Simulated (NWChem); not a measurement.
Species: C3H5N2 cation; SMILES c1c[nH+]c[nH]1

```xyz
10

C     -0.6820     0.0000    -0.9741
C      0.6820     0.0000    -0.9741
N      1.0700     0.0000     0.3438
C      0.0000     0.0000     1.1335
N     -1.0700     0.0000     0.3438
H     -1.3935     0.0000    -1.7963
H      1.3935     0.0000    -1.7963
H      2.0316     0.0000     0.6773
H      0.0000     0.0000     2.2223
H     -2.0316     0.0000     0.6773
```
Atoms are numbered in this order, from 1.

Program: NWChem. Pople sets run with spherical d functions. STO-3G and 3-21G are far too small for this property and stand as cheap habits. The geometry was optimised at PBE0/def2-SVP. GIAO values for the isolated, static molecule; σ is the absolute isotropic shielding, δ = σ(reference) − σ with the isolated reference molecule computed at the same levels (13C: tetramethylsilane, 1H: tetramethylsilane, 15N: ammonia).

| level | δ C1 (ppm) | δ N3 (ppm) | δ C4 (ppm) | δ H6 (ppm) | δ H8 (ppm) | δ H9 (ppm) |
|---|---|---|---|---|---|---|
| B3LYP/6-311G** | 126.8 | 199.3 | 134.0 | 7.77 | 9.44 | 8.26 |
| PBE/pcSseg-1 | 125.4 | 197.1 | 130.6 | 7.72 | 9.47 | 8.10 |
| Hartree-Fock/STO-3G | ? | ? | ? | ? | ? | ? |

Some entries are withheld; supply them.


- Hartree-Fock/STO-3G, δ C1 (ppm): 117.4
- Hartree-Fock/STO-3G, δ N3 (ppm): 111.3
- Hartree-Fock/STO-3G, δ C4 (ppm): 127.0
- Hartree-Fock/STO-3G, δ H6 (ppm): 8.09
- Hartree-Fock/STO-3G, δ H8 (ppm): 10.09
- Hartree-Fock/STO-3G, δ H9 (ppm): 8.92
